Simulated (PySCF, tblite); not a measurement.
# C3H10GeO2Si2: geometry, infrared bands and NMR shifts

Aim: predict the infrared bands and NMR shifts of C3H10GeO2Si2 (`C#CC[SiH2][O][GeH2][O][SiH3]`).

Computed with tblite 0.8.0 and PySCF 2.14.0, with density-fitted response routines of our own, on a single molecule in the gas phase. Atoms count from 0, in the outputs and in this text.

## (1) The molecule as given

18 atoms, charge 0, multiplicity 1; geometry from: force field or distance geometry start.

Bonds of the start (Å): C0–C1 1.20, C1–C2 1.47, C2–Si3 1.87, Si3–O4 1.73, O4–Ge5 1.80, Ge5–O6 1.80, O6–Si7 1.73, C0–H8 1.06, C2–H9 1.10, C2–H10 1.10, Si3–H11 1.48, Si3–H12 1.46, Ge5–H13 1.54, Ge5–H14 1.54, Si7–H15 1.48, Si7–H16 1.47, Si7–H17 1.46.

## (2) Geometry optimisation with GFN2-xTB

Job settings and geometry (Å):

```
{"job": {"kind": "relax", "xc": "GFN2-xTB", "basis": "xTB"}, "charge": 0, "multiplicity": 1}
C      2.387500     2.037700     0.318300
C      2.454400     0.853500     0.143600
C      2.564100    -0.601600    -0.044300
Si     0.863300    -1.278400    -0.447200
O     -0.190300    -0.967300     0.890400
Ge    -1.853400    -1.257800     0.265300
O     -2.292400    -0.014700    -0.954400
Si    -2.246700     1.492700    -0.116300
H      2.311800     3.083000     0.465900
H      3.239100    -0.810900    -0.887000
H      2.940200    -1.077100     0.873700
H      0.961600    -2.740800    -0.649000
H      0.373900    -0.635900    -1.658400
H     -2.843800    -1.214000     1.450200
H     -1.942500    -2.657200    -0.372900
H     -3.186300     1.469200     1.031500
H     -2.661300     2.559700    -1.040400
H     -0.887900     1.766000     0.346900
```

Launch:

```bash
$ OMP_NUM_THREADS=1 python probes_run.py task.json out
```

One launch serves the whole session: the jobs run in the order shown.

Output:

```text
step      E/eV     max force
  0    -682.83180    2.274
  1    -683.00902    1.563
  2    -682.90630    6.792
  3    -683.18679    1.207
  4    -683.22647    0.517
  5    -683.29257    0.437
  6    -683.30949    0.362
  7    -683.36465    0.389
  8    -683.38559    0.344
  9    -683.40494    0.307
 10    -683.42178    0.325
 11    -683.44653    0.375
 12    -683.47640    0.468
 13    -683.50902    0.425
 14    -683.53550    0.326
 15    -683.55315    0.286
 16    -683.56598    0.230
 17    -683.57726    0.243
 18    -683.58852    0.258
 19    -683.60205    0.274
 20    -683.61810    0.265
 21    -683.63378    0.256
 22    -683.64628    0.241
 23    -683.65657    0.259
 24    -683.66648    0.220
 25    -683.67729    0.263
 26    -683.68776    0.242
 27    -683.69433    0.231
 28    -683.69789    0.143
 29    -683.70031    0.108
 30    -683.70216    0.078
 31    -683.70412    0.082
 32    -683.70641    0.100
 33    -683.70812    0.087
 34    -683.70947    0.093
 35    -683.71090    0.084
 36    -683.71244    0.093
 37    -683.71396    0.097
 38    -683.71526    0.073
 39    -683.71627    0.076
 40    -683.71716    0.072
 41    -683.71822    0.081
 42    -683.71968    0.085
 43    -683.72152    0.106
 44    -683.72332    0.096
 45    -683.72459    0.076
 46    -683.72543    0.057
 47    -683.72623    0.068
 48    -683.72703    0.097
 49    -683.72784    0.088
 50    -683.72869    0.063
 51    -683.72987    0.065
 52    -683.73048    0.062
 53    -683.73147    0.062
 54    -683.73205    0.060
 55    -683.73255    0.055
 56    -683.73288    0.046
 57    -683.73317    0.037
 58    -683.73344    0.041
 59    -683.73374    0.047
 60    -683.73410    0.044
 61    -683.73450    0.052
 62    -683.73489    0.040
 63    -683.73523    0.043
 64    -683.73555    0.039
 65    -683.73591    0.051
 66    -683.73640    0.069
 67    -683.73702    0.067
 68    -683.73766    0.051
 69    -683.73819    0.039
 70    -683.73856    0.045
 71    -683.73888    0.044
 72    -683.73934    0.047
 73    -683.73998    0.058
 74    -683.74061    0.051
 75    -683.74098    0.031
 76    -683.74114    0.029
 77    -683.74128    0.032
 78    -683.74151    0.035
 79    -683.74180    0.042
 80    -683.74207    0.039
 81    -683.74226    0.038
 82    -683.74248    0.038
 83    -683.74281    0.040
 84    -683.74333    0.047
 85    -683.74396    0.051
 86    -683.74449    0.054
 87    -683.74486    0.052
 88    -683.74519    0.044
 89    -683.74554    0.039
 90    -683.74585    0.039
 91    -683.74604    0.036
 92    -683.74616    0.033
 93    -683.74626    0.029
 94    -683.74637    0.023
 95    -683.74646    0.024
 96    -683.74652    0.014
 97    -683.74657    0.016
 98    -683.74662    0.019
 99    -683.74668    0.026
100    -683.74677    0.027
101    -683.74688    0.029
102    -683.74697    0.022
103    -683.74703    0.011
104    -683.74707    0.013
105    -683.74710    0.015
106    -683.74714    0.049
107    -683.74720    0.028
108    -683.74728    0.025
109    -683.74744    0.019
110    -683.74747    0.017
111    -683.74751    0.016
112    -683.74758    0.018
113    -683.74767    0.022
114    -683.74783    0.026
115    -683.74796    0.020
116    -683.74804    0.019
117    -683.74809    0.017
118    -683.74816    0.022
119    -683.74827    0.029
120    -683.74842    0.025
121    -683.74853    0.018
122    -683.74858    0.017
123    -683.74861    0.046
124    -683.74871    0.021
125    -683.74881    0.015
126    -683.74902    0.030
127    -683.74925    0.044
128    -683.74946    0.041
129    -683.74963    0.025
130    -683.74984    0.026
131    -683.75024    0.046
132    -683.75117    0.073
133    -683.75179    0.067
134    -683.75164    0.093
135    -683.75234    0.068
136    -683.75250    0.043
137    -683.75267    0.038
138    -683.75302    0.044
139    -683.75331    0.053
140    -683.75398    0.068
141    -683.75444    0.054
142    -683.75500    0.046
143    -683.75545    0.054
144    -683.75588    0.072
145    -683.75623    0.082
146    -683.75660    0.067
147    -683.75713    0.051
148    -683.75759    0.052
149    -683.75807    0.061
150    -683.75838    0.054
151    -683.75871    0.060
152    -683.75913    0.054
153    -683.75972    0.074
154    -683.76046    0.074
155    -683.76098    0.094
156    -683.76193    0.101
157    -683.76276    0.084
158    -683.76438    0.281
159    -683.76572    0.136
160    -683.76719    0.088
161    -683.76869    0.150
162    -683.76999    0.133
163    -683.77262    0.145
164    -683.77485    0.167
165    -683.77776    0.147
166    -683.77026    0.413
167    -683.78171    0.123
168    -683.78311    0.077
169    -683.78450    0.213
170    -683.78726    0.090
171    -683.78896    0.117
172    -683.79408    0.183
173    -683.79661    0.224
174    -683.80074    0.229
175    -683.80456    0.187
176    -683.80700    0.104
177    -683.80859    0.111
178    -683.81088    0.127
179    -683.81242    0.170
180    -683.81298    0.124
181    -683.81442    0.084
182    -683.81517    0.066
183    -683.81612    0.078
184    -683.81667    0.089
185    -683.81730    0.064
186    -683.81765    0.051
187    -683.81810    0.055
188    -683.81850    0.050
189    -683.81914    0.062
190    -683.81995    0.069
191    -683.82105    0.080
192    -683.82221    0.078
193    -683.82342    0.091
194    -683.82451    0.117
195    -683.82594    0.086
196    -683.82775    0.101
197    -683.83042    0.106
198    -683.83213    0.079
199    -683.83323    0.102
200    -683.83397    0.112
201    -683.83473    0.059
202    -683.83500    0.042
203    -683.83537    0.050
204    -683.83568    0.048
205    -683.83603    0.077
206    -683.83630    0.059
207    -683.83651    0.039
208    -683.83673    0.033
209    -683.83699    0.039
210    -683.83734    0.049
211    -683.83773    0.050
212    -683.83817    0.041
213    -683.83864    0.042
214    -683.83915    0.063
215    -683.83960    0.050
216    -683.84022    0.069
217    -683.84095    0.073
218    -683.84226    0.086
219    -683.84296    0.092
220    -683.84418    0.079
221    -683.84512    0.106
222    -683.84645    0.089
223    -683.84847    0.089
224    -683.85045    0.093
225    -683.85221    0.112
226    -683.85328    0.097
227    -683.85445    0.074
228    -683.85569    0.059
229    -683.85625    0.073
230    -683.85653    0.035
231    -683.85670    0.028
232    -683.85689    0.020
233    -683.85705    0.027
234    -683.85715    0.024
235    -683.85722    0.020
236    -683.85727    0.019
237    -683.85733    0.014
238    -683.85738    0.020
239    -683.85742    0.023
240    -683.85748    0.022
241    -683.85755    0.017
242    -683.85763    0.022
243    -683.85773    0.023
244    -683.85784    0.023
245    -683.85798    0.028
246    -683.85814    0.034
247    -683.85834    0.038
248    -683.85857    0.040
249    -683.85885    0.041
250    -683.85908    0.046
251    -683.85925    0.057
252    -683.85952    0.029
253    -683.85974    0.025
254    -683.85990    0.031
255    -683.86008    0.022
256    -683.86025    0.035
257    -683.86038    0.019
258    -683.86044    0.031
259    -683.86047    0.013
260    -683.86051    0.012
261    -683.86054    0.014
262    -683.86056    0.014
263    -683.86057    0.012
264    -683.86058    0.007
```

Along the way: (not every step is listed) (the energy doesn't fall at every step)

| step | energy from step 0 (eV) | largest force (eV/Å) |
| --- | --- | --- |
| 0 | 0.0000 | 2.2738 |
| 1 | -0.1772 | 1.5626 |
| 2 | -0.0745 | 6.7924 |
| 3 | -0.3550 | 1.2072 |
| 4 | -0.3947 | 0.5166 |
| 5 | -0.4608 | 0.4367 |
| 6 | -0.4777 | 0.3623 |
| 7 | -0.5328 | 0.3892 |
| 8 | -0.5538 | 0.3442 |
| 33 | -0.8763 | 0.0871 |
| 58 | -0.9016 | 0.0406 |
| 83 | -0.9110 | 0.0402 |
| 108 | -0.9155 | 0.0247 |
| 133 | -0.9200 | 0.0669 |
| 158 | -0.9326 | 0.2812 |
| 183 | -0.9843 | 0.0778 |
| 208 | -1.0049 | 0.0331 |
| 233 | -1.0252 | 0.0273 |
| 258 | -1.0286 | 0.0310 |
| 259 | -1.0287 | 0.0127 |
| 260 | -1.0287 | 0.0117 |
| 261 | -1.0287 | 0.0143 |
| 262 | -1.0288 | 0.0137 |
| 263 | -1.0288 | 0.0119 |
| 264 | -1.0288 | 0.0073 |

Distances of close pairs at the start and the end, largest changes first:

| bond | before (Å) | after (Å) | change (Å) |
| --- | --- | --- | --- |
| Ge5–Si7 | 2.805 | 3.217 | +0.412 |
| Si3–Ge5 | 2.809 | 3.188 | +0.379 |
| Si3–O4 | 1.731 | 1.623 | -0.108 |
| O6–Si7 | 1.725 | 1.627 | -0.098 |
| Ge5–O6 | 1.796 | 1.718 | -0.078 |
| O4–Ge5 | 1.800 | 1.734 | -0.067 |
| Ge5–H13 | 1.545 | 1.497 | -0.048 |
| C2–Si3 | 1.874 | 1.920 | +0.045 |

The final coordinates are the input of the step that follows.

## (3) Vibrational analysis with GFN2-xTB

Job settings and geometry (Å):

```
{"job": {"kind": "ir", "xc": "GFN2-xTB", "basis": "xTB"}, "charge": 0, "multiplicity": 1}
C      1.297790     1.231747     1.490421
C      1.790664     0.453051     0.723252
C      2.297837    -0.523963    -0.205086
Si     0.864726    -1.363515    -1.167671
O     -0.362868    -1.702217    -0.161490
Ge    -1.433204    -1.010484     1.013863
O     -1.979290     0.517857     0.449381
Si    -1.899490     1.679872    -0.686462
H      0.933121     1.947979     2.165708
H      2.989023    -0.041682    -0.898629
H      2.863941    -1.274051     0.353142
H      1.269743    -2.692005    -1.626373
H      0.401190    -0.481710    -2.242052
H     -0.715376    -0.799913     2.311003
H     -2.620256    -1.930191     1.017283
H     -2.807450     2.689286    -0.144691
H     -2.374032     1.140110    -1.963748
H     -0.524827     2.166146    -0.811988
```

Output:

```text
mode    cm-1     km/mol
  1      35.0      0.48
  2      53.3      0.00
  3      58.9      1.35
  4      71.6      0.32
  5      87.5      2.48
  6      96.7      5.39
  7     111.8      5.48
  8     127.3      2.54
  9     225.4     21.23
 10     239.8     18.26
 11     287.7      0.22
 12     380.9     10.01
 13     401.4     10.08
 14     418.0     46.36
 15     496.1     76.43
 16     526.3     82.56
 17     575.3      1.70
 18     604.1     59.32
 19     610.5     17.18
 20     616.9     25.82
 21     630.4     25.64
 22     634.2     31.55
 23     668.8    420.48
 24     693.0     84.58
 25     746.3     83.43
 26     755.6     77.69
 27     759.8    341.13
 28     762.0    446.92
 29     787.0    222.59
 30     791.1     99.63
 31     820.4    294.86
 32     919.0    229.47
 33     969.2    448.51
 34    1013.2     19.85
 35    1110.7      5.36
 36    1199.1     48.07
 37    1433.1      3.49
 38    1949.4    163.77
 39    1983.4    471.39
 40    2215.4    274.77
 41    2224.7    434.08
 42    2242.2    305.12
 43    2256.0    347.79
 44    2261.9    125.25
 45    2275.6     19.02
 46    2949.6     28.20
 47    2971.9     29.31
 48    3384.9      5.96
```

Which atoms move in the most intense modes:

| cm⁻¹ | km/mol | atoms |
| --- | --- | --- |
| 669 | 420.5 | H14 37 %, H13 23 % |
| 760 | 341.1 | H14 31 %, H13 30 %, H15 14 % |
| 762 | 446.9 | H15 28 %, H14 15 %, H13 13 %, H16 11 % |
| 969 | 448.5 | O6 41 %, O4 32 %, Si3 11 %, Si7 11 % |
| 1983 | 471.4 | H13 78 %, H14 20 % |
| 2225 | 434.1 | H12 80 % |
| 2242 | 305.1 | H17 72 %, H16 11 % |
| 2256 | 347.8 | H11 89 % |

## (4) Nuclear shieldings: PBE0/pcSseg-1

Settings changed since step 3:

```diff
@@ -1,2 +1,2 @@
-{"job": {"kind": "ir", "xc": "GFN2-xTB", "basis": "xTB"}, "charge": 0, "multiplicity": 1}
+{"job": {"kind": "nmr", "xc": "PBE0", "basis": "pcSseg-1"}, "charge": 0, "multiplicity": 1}
 C      1.297790     1.231747     1.490421
```

Method: GIAO PBE0/pcSseg-1 NMR shielding, non-relativistic, gas phase.

Output:

```text
coarse grid: 70864 points
cycle   1  E = -2925.4567640964  dE =  3.220e-01  |g| = 1.415e+00  |ddm| = 4.179e+00
cycle   2  E = -2925.0105191778  dE =  4.462e-01  |g| = 2.075e+00  |ddm| = 2.542e+00
cycle   3  E = -2925.7106250009  dE = -7.001e-01  |g| = 2.716e-01  |ddm| = 1.910e+00
cycle   4  E = -2925.7230447024  dE = -1.242e-02  |g| = 8.196e-02  |ddm| = 2.585e-01
cycle   5  E = -2925.7236610374  dE = -6.163e-04  |g| = 3.256e-02  |ddm| = 6.340e-02
cycle   6  E = -2925.7238996567  dE = -2.386e-04  |g| = 9.205e-03  |ddm| = 2.759e-02
cycle   7  E = -2925.7239185847  dE = -1.893e-05  |g| = 1.692e-03  |ddm| = 7.177e-03
cycle   8  E = -2925.7239191882  dE = -6.035e-07  |g| = 5.277e-04  |ddm| = 1.986e-03
final grid: 146656 points
cycle   9  E = -2925.7239053452  dE = -2.579e-08  |g| = 8.280e-04  |ddm| = 3.379e-03
cycle  10  E = -2925.7239051198  dE =  2.254e-07  |g| = 1.411e-03  |ddm| = 1.665e-03
cycle  11  E = -2925.7239054704  dE = -3.507e-07  |g| = 9.085e-05  |ddm| = 1.010e-03
cycle  12  E = -2925.7239054725  dE = -2.103e-09  |g| = 9.247e-06  |ddm| = 1.033e-04
cycle  13  E = -2925.7239054725  dE = -9.095e-13  |g| = 7.110e-06  |ddm| = 1.335e-05
converged SCF energy = -2925.7239054725

GIAO shielding tensors (ppm)
atom      isotropic    diamagn.    paramagn.     s11        s22        s33       span
  0 C      107.698     259.286    -151.588     34.069     37.106    251.919    217.850
  1 C      100.567     268.650    -168.083      3.898     10.164    287.639    283.741
  2 C      179.091     257.506     -78.414    164.205    179.740    193.328     29.123
  3 Si     373.866     881.010    -507.144    334.489    358.607    428.501     94.011
  4 O      290.000     405.277    -115.277    232.569    290.345    347.087    114.517
  5 Ge    1346.403    2757.084   -1410.681   1306.366   1345.817   1387.026     80.660
  6 O      310.536     405.197     -94.661    240.540    299.399    391.669    151.130
  7 Si     388.847     881.041    -492.195    350.272    355.270    460.998    110.727
  8 H       30.279      35.408      -5.129     24.468     26.503     39.866     15.397
  9 H       30.146      28.823       1.323     25.141     27.887     37.410     12.269
 10 H       29.516      28.436       1.080     24.782     27.470     36.296     11.515
 11 H       26.471      28.998      -2.527     22.577     24.464     32.372      9.795
 12 H       26.302      31.755      -5.453     22.921     24.859     31.126      8.206
 13 H       25.725      30.508      -4.783     18.931     21.850     36.393     17.461
 14 H       26.322      28.208      -1.886     19.320     20.673     38.973     19.654
 15 H       26.475      29.530      -3.054     22.667     24.318     32.441      9.775
 16 H       26.457      30.527      -4.070     23.256     24.441     31.672      8.416
 17 H       26.034      32.859      -6.825     21.909     26.973     29.220      7.311
```

It took 97 s on 1 thread of Arm Neoverse N1, shared host; peak memory 0.95 GiB.

The references, computed at this level on geometries of the same kind, shield at (ppm): ¹H TMS 31.72, ¹³C TMS 186.9, ²⁹Si TMS 349.2, ¹⁷O H2O 336.1, ⁷³Ge GeMe4 1331. Their shielding less the atom's gives the shift. The references are single molecules in the gas phase, so shifts against H2O, NH3, PH3, H3PO4 or CFCl3 are not on the usual liquid scales and can be off by tens of ppm. Atoms listed in one row are averaged.

| atoms | environment | σ (ppm) | δ (ppm) |
| --- | --- | --- | --- |
| C1 | alkyne carbon | 100.6 | 86.4 |
| C0 | terminal alkyne carbon | 107.7 | 79.2 |
| C2 | propargylic sp3 CH2 bonded to Si | 179.1 | 7.8 |
| H13, H14 | hydrogen on a germanium bonded to 2 O | 26.02 | 5.69 |
| H15, H16, H17 | hydrogen on a silicon bonded to O | 26.32 | 5.39 |
| H11, H12 | hydrogen on a silicon bonded to C, O | 26.39 | 5.33 |
| H9, H10 | hydrogen on a propargylic sp3 CH2 bonded to Si | 29.83 | 1.89 |
| H8 | hydrogen on a terminal alkyne carbon | 30.28 | 1.44 |
| Si3 | silicon bonded to C, O, 2 H | 373.9 | -24.7 |
| Si7 | silicon bonded to O, 3 H | 388.8 | -39.7 |
| O4 | oxygen bonded to Ge, Si | 290.0 | 46.1 |
| O6 | oxygen bonded to Ge, Si | 310.5 | 25.5 |
| Ge5 | germanium bonded to 2 O, 2 H | 1346 | -15 |

Charges from the same density, by scheme (e):

| atoms | Mulliken | IAO | Hirshfeld | ESP fit |
| --- | --- | --- | --- | --- |
| C0 | -0.34 | -0.27 | -0.11 | -0.60 |
| C1 | 0.09 | -0.02 | -0.03 | 0.21 |
| C2 | -0.47 | -0.58 | -0.14 | -0.53 |
| Si3 | 0.89 | 1.03 | 0.41 | 0.74 |
| O4 | -0.84 | -0.86 | -0.32 | -0.48 |
| Ge5 | 1.04 | 1.09 | 0.50 | 0.60 |
| O6 | -0.85 | -0.87 | -0.33 | -0.45 |
| Si7 | 0.71 | 0.87 | 0.37 | 0.55 |

Mayer bond orders: C0–C1 2.56, C1–C2 1.11, C2–Si3 0.82, Si3–O4 0.98, O4–Ge5 0.74, Ge5–O6 0.76, O6–Si7 0.93.

## (5) Outcome

| quantity | value |
| --- | --- |
| strongest single infrared mode (GFN2-xTB) | 1983 cm⁻¹, 471 km/mol |
| zero-point energy (GFN2-xTB) | 67.8 kcal/mol |
| ¹³C shifts against TMS (PBE0/pcSseg-1) | 86.4, 79.2, 7.8 ppm |
| ¹H shifts against TMS (PBE0/pcSseg-1, means over atoms taken as alike) | 5.69, 5.39, 5.33, 1.89, 1.44 ppm |
| ²⁹Si shifts against TMS (PBE0/pcSseg-1) | -24.7, -39.7 ppm |
| ¹⁷O shifts against H2O (PBE0/pcSseg-1) | 46.1, 25.5 ppm |
| ⁷³Ge shifts against GeMe4 (PBE0/pcSseg-1) | -15 ppm |

In words: Over 264 steps the energy fell by 1.029 eV; of the close pairs, Ge5–Si7 changed most, 2.805 to 3.217 Å. No mode is imaginary among the 48: a minimum at this level. The strongest single mode, at 1983 cm⁻¹, moves mainly H13. GFN2-xTB is a fitted tight-binding method: band positions and strengths are rough. Its intensities can rank the bands wrongly. At PBE0/pcSseg-1: The largest span, 284 ppm, is at C1, where the paramagnetic term is -168 ppm. Spin-orbit coupling is left out, which matters for shieldings and couplings at and beside the heavy atoms.
